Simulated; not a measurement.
# SiOs: the cost of one run

Program: an electronic-structure code. Level of theory: DFT PBE, scalar-relativistic, plane waves, PAW. These are calculated values, not measurements.

**1. The starting structure**

It takes space group P6/mmm (No. 191, hexagonal). The conventional cell has a = 4.959 Å, b = 4.959 Å, c = 4.052 Å, α = 90.00°, β = 90.00°, γ = 120.00°. Fe (site symmetry mmm) has 4 Fe at 2.48 Å and 6 Ge at 2.48 Å as nearest neighbours. Around Ge (site symmetry 6/mmm) lie 6 Fe at 2.48 Å. Ge (site symmetry -6m2) is surrounded by 6 Fe at 2.48 Å.

Coordinates:

```cif
data_structure
_symmetry_space_group_name_H-M 'P6/mmm'
_symmetry_Int_Tables_number 191
_cell_length_a 4.9594
_cell_length_b 4.9594
_cell_length_c 4.0516
_cell_angle_alpha 90.000
_cell_angle_beta 90.000
_cell_angle_gamma 120.000
_cell_volume 86.30
loop_
_atom_site_label
_atom_site_type_symbol
_atom_site_symmetry_multiplicity
_atom_site_Wyckoff_symbol
_atom_site_fract_x
_atom_site_fract_y
_atom_site_fract_z
_atom_site_occupancy
Fe1 Fe 3 f 0.50000 0.00000 0.00000 1
Ge1 Ge 1 a 0.00000 0.00000 0.00000 1
Ge2 Ge 2 d 0.33333 0.66667 0.50000 1
```

It goes back to an entry of the Materials Project.

This cell was relaxed beforehand with the same method: volume 14.38 Å³/atom, gap on the mesh none (metal), site moments up to 1.4 μB.

**2. The substitution Fe → Os, Ge → Si**

The start of SiOs: fractional positions of relaxed FeGe, cell scaled by 1.008 to suit the new radii.

**3. Quick check of gap, pressure and forces (SiOs)**

input.yaml

```yaml
crystal:
  lattice:
    - [4.9987564741, 0.0, 0.0]
    - [-2.499378237, 4.3290500939, 0.0]
    - [0.0, 0.0, 4.0838092094]
  atoms:
    - { symbol: Os, position: [0.5, 0.0, 0.0] }
    - { symbol: Os, position: [0.5, 0.5, 0.0] }
    - { symbol: Os, position: [0.0, 0.5, 0.0] }
    - { symbol: Si, position: [0.0, 0.0, 0.0] }
    - { symbol: Si, position: [0.3333333333, 0.6666666667, 0.5] }
    - { symbol: Si, position: [0.6666666667, 0.3333333333, 0.5] }
basis:
  ecutwfc: 420
kpoints:
  mp_grid: { grid: [6, 6, 4] }
hamiltonian:
  xc: pbe
scf:
  occupations: { method: gaussian, width: 0.1 }
output:
  forces: true
  stress: true
  eigenvalues: true
```

Run with:

```bash
> dft run input.yaml --threads 1 --pin off --max-ram 2560MiB --backend cpu --events-out ev --progress --plain --runs-dir out
```

What time and memory should one allow on 1 thread of Arm Neoverse V1, shared host?

About 4 s, with a peak of 0.35 GiB.
